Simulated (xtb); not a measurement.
# A workflow on C2H4GaN (SMILES N=C=[CH][GaH2])

We compute an optimisation with harmonic vibrations (singlet C2H4GaN, GFN2-xTB), then an optimisation with harmonic vibrations (singlet C2H3GaN−, GFN2-xTB), then an optimisation with harmonic vibrations (singlet C2H3GaN−, GFN2-xTB), then an optimisation with harmonic vibrations (singlet C2H3GaN−, GFN2-xTB) of C2H4GaN and its partners. 

The calculation is run with xtb 6.7.1 later snapshot.

1 further run of the same task is left out (set aside as unsound or not needed).

## Step 1: The molecule

C2H4GaN: 8 atoms, total charge 0, spin state singlet. As SMILES, `N=C=[CH][GaH2]`. The shape is that of a PBE0-D4/def2-TZVP optimisation. The run starts from this shape.

Bond lengths: N1–C2 1.214 Å, C2–C3 1.309 Å, C3–Ga4 1.931 Å, N1–H5 1.014 Å, C3–H6 1.084 Å, Ga4–H7 1.565 Å, Ga4–H8 1.565 Å. Angles: N1–C2–C3 173.8°, C2–C3–Ga4 119.1°, C2–N1–H5 119.2°, C2–C3–H6 118.2°, Ga4–C3–H6 122.7°, C3–Ga4–H7 118.3°, C3–Ga4–H8 118.1°, H7–Ga4–H8 123.7°.

## Step 2: An optimisation with harmonic vibrations at GFN2-xTB (run 1)

Input file input.xyz:

```xyz
8

N      0.33690000     2.06170000    -0.85460000
C      0.36560000     1.11490000    -0.09600000
C      0.47230000     0.02570000     0.62280000
Ga    -0.38130000    -1.59360000     0.00720000
H     -0.41140000     2.74060000    -0.77020000
H      1.04050000     0.07390000     1.54520000
H     -0.23190000    -2.88640000     0.87630000
H     -1.19060000    -1.53680000    -1.33070000
```

Started as:

```bash
$ xtb --chrg 0 --ohess --parallel 1 -- input.xyz > run.log
```

The log of the run, cut to the lines that bear on the results:

```text
* xtb version 6.7.1
[...]
          :  # basis functions                  26          :
[...]
          :  # electrons                        20          :
[...]
          :  Hamiltonian                  GFN2-xTB          :
[...]
          :  net charge                          0          :
          :  unpaired electrons                  0          :
[...]
   *** convergence criteria satisfied after 12 iterations ***
[...]
   *** GEOMETRY OPTIMIZATION CONVERGED AFTER 12 ITERATIONS ***
[...]
   *** convergence criteria satisfied after 3 iterations ***
[...]
         ::                     SUMMARY                     ::
         :::::::::::::::::::::::::::::::::::::::::::::::::::::
         :: total energy             -10.344641038032 Eh    ::
         :: gradient norm              0.000673031970 Eh/a0 ::
         :: HOMO-LUMO gap              3.720843353064 eV    ::
         ::.................................................::
         :: SCC energy               -10.519087094038 Eh    ::
         :: -> isotropic ES            0.021028861414 Eh    ::
         :: -> anisotropic ES          0.002593325475 Eh    ::
         :: -> anisotropic XC          0.009492659921 Eh    ::
         :: -> dispersion             -0.004080105684 Eh    ::
         :: repulsion energy           0.174446056006 Eh    ::
         :: add. restraining           0.000000000000 Eh    ::
         :: total charge              -0.000000000000 e     ::
         :::::::::::::::::::::::::::::::::::::::::::::::::::::
[...]
        10        2.0000           -0.3801313             -10.3439 (HOMO)
        11                         -0.2433927              -6.6231 (LUMO)
[...]
     #   Z          covCN         q      C6AA      α(0)
     1   7          1.772    -0.245    27.208     7.724
     2   6          1.981     0.126    27.961     8.539
     3   6          2.771    -0.153    31.938     9.256
     4  31          2.752     0.141   215.145    32.893
     5   1          0.860     0.183     1.199     1.715
     6   1          0.925     0.098     1.804     2.100
     7   1          0.899    -0.071     4.657     3.377
     8   1          0.900    -0.079     4.881     3.457
[...]
molecular dipole:
                 x           y           z       tot (Debye)
 q only:       -0.023       0.483       0.264
   full:       -0.229       0.474       0.371       1.637
molecular quadrupole (traceless):
[...]
 projected vibrational frequencies (cm⁻¹)
eigval :       -0.00    -0.00     0.00     0.00     0.00     0.00
eigval :       68.12   136.77   322.54   358.96   414.94   427.59
eigval :      440.48   582.18   695.50   718.53   897.32   962.09
eigval :     1283.97  1590.97  1637.99  2155.06  3004.91  3438.70
 reduced masses (amu)
    1:      7.37    2:      8.32    3:     12.18    4:      9.97    5:      7.62    6:      3.08
    7:      4.98    8:      1.12    9:      1.90   10:      1.31   11:      3.92   12:      1.33
   13:      1.67   14:      3.31   15:      1.03   16:      1.11   17:      1.29   18:      1.23
[...]
         ::                  THERMODYNAMIC                  ::
         :::::::::::::::::::::::::::::::::::::::::::::::::::::
         :: total free energy         -10.331236927420 Eh   ::
         ::.................................................::
         :: total energy              -10.344641038028 Eh   ::
         :: zero point energy           0.043596462921 Eh   ::
         :: G(RRHO) w/o ZPVE           -0.030192352313 Eh   ::
         :: G(RRHO) contrib.            0.013404110608 Eh   ::
         :::::::::::::::::::::::::::::::::::::::::::::::::::::
[...]
          | TOTAL ENERGY              -10.344641038028 Eh   |
          | TOTAL ENTHALPY            -10.293703464435 Eh   |
          | TOTAL FREE ENERGY         -10.331236927420 Eh   |
          | GRADIENT NORM               0.000672889606 Eh/α |
[...]
```

Standard error:

```text
normal termination of xtb
```

Wall time 0.17 s (1 thread of Arm Neoverse V1, shared host).

## Step 3: C2H3GaN−: an optimisation with harmonic vibrations at GFN2-xTB (run 2)

Input file start.xyz:

```xyz
7

N      0.33690000     2.06170000    -0.85460000
C      0.36560000     1.11490000    -0.09600000
C      0.47230000     0.02570000     0.62280000
Ga    -0.38130000    -1.59360000     0.00720000
H     -0.41140000     2.74060000    -0.77020000
H      1.04050000     0.07390000     1.54520000
H     -0.23190000    -2.88640000     0.87630000
```

Started as:

```bash
$ xtb start.xyz -c -1 --ohess --gfn 2 | tee out.txt
```

The log of the run, cut to the lines that bear on the results:

```text
* xtb version 6.7.1
[...]
          :  # basis functions                  25          :
[...]
          :  # electrons                        20          :
[...]
          :  Hamiltonian                  GFN2-xTB          :
[...]
          :  net charge                         -1          :
          :  unpaired electrons                  0          :
[...]
   *** convergence criteria satisfied after 15 iterations ***
[...]
   *** GEOMETRY OPTIMIZATION CONVERGED AFTER 26 ITERATIONS ***
[...]
   *** convergence criteria satisfied after 3 iterations ***
[...]
         ::                     SUMMARY                     ::
         :::::::::::::::::::::::::::::::::::::::::::::::::::::
         :: total energy             -10.047464182056 Eh    ::
         :: gradient norm              0.000400965382 Eh/a0 ::
         :: HOMO-LUMO gap              3.810930710423 eV    ::
         ::.................................................::
         :: SCC energy               -10.203489122889 Eh    ::
         :: -> isotropic ES            0.137761981838 Eh    ::
         :: -> anisotropic ES          0.014954054004 Eh    ::
         :: -> anisotropic XC          0.008019125738 Eh    ::
         :: -> dispersion             -0.009364253013 Eh    ::
         :: repulsion energy           0.156024940833 Eh    ::
         :: add. restraining           0.000000000000 Eh    ::
         :: total charge              -1.000000000000 e     ::
         :::::::::::::::::::::::::::::::::::::::::::::::::::::
[...]
        10        2.0000           -0.1497186              -4.0740 (HOMO)
        11                         -0.0096692              -0.2631 (LUMO)
[...]
     #   Z          covCN         q      C6AA      α(0)
     1   7          1.771    -0.417    31.806     8.351
     2   6          1.893     0.049    29.877     8.828
     3   6          2.662    -0.219    33.808     9.513
     4  31          0.859     0.059   329.559    46.432
     5   1          0.860     0.080     1.995     2.213
     6   1          0.926     0.019     2.743     2.590
     7   1          0.103    -0.571   554.310    43.028
[...]
          | TOTAL ENERGY              -10.047464182055 Eh   |
          | TOTAL ENTHALPY            -10.005883026148 Eh   |
          | TOTAL FREE ENERGY         -10.044650868389 Eh   |
          | GRADIENT NORM               0.000400732189 Eh/α |
[...]
```

Standard error:

```text
normal termination of xtb
```

It also wrote vibspectrum:

```text
$vibrational spectrum
#  mode     symmetry     wave number   IR intensity    selection rules
#                         cm**(-1)      (km*mol⁻¹)        IR
     1                      -0.00         0.00000          -
     2                      -0.00         0.00000          -
     3                      -0.00         0.00000          -
     4                       0.00         0.00000          -
     5                       0.00         0.00000          -
     6                       0.00         0.00000          -
     7        a             44.09       206.17333         YES
     8        a             79.14        65.58408         YES
     9        a            203.31        88.97284         YES
    10        a            243.23        10.88942         YES
    11        a            334.54       545.59853         YES
    12        a            404.92        17.09462         YES
    13        a            472.34        12.33443         YES
    14        a            714.95        38.16295         YES
    15        a            798.11      1948.37910         YES
    16        a            850.32       478.74765         YES
    17        a           1086.56       164.61179         YES
    18        a           1263.31        16.31312         YES
    19        a           2105.63      1351.79301         YES
    20        a           3013.59        39.43307         YES
    21        a           3271.15       173.31550         YES
$end
```

It also wrote xtbopt.xyz:

```text
7
 energy: -10.047464182056 gnorm: 0.000400965382 xtb: 6.7.1
N            0.37392880928689        2.28051264390214       -0.74970097705862
C            0.41319740853588        1.24058148312295       -0.04858813674388
C            0.55034603149848        0.06998636691952        0.42407102611945
Ga          -0.29414795324623       -1.82341622299165       -0.41891309467172
H           -0.49181933469824        2.81396521931903       -0.72757303443366
H            0.93554842564649       -0.17261384210067        1.40361143070435
H           -0.29634069535880       -2.87221956020001        1.44778594752485
```

It took 0.17 s on 1 thread of Arm Neoverse V1, shared host.

(Part 1 of 2 ends here.)
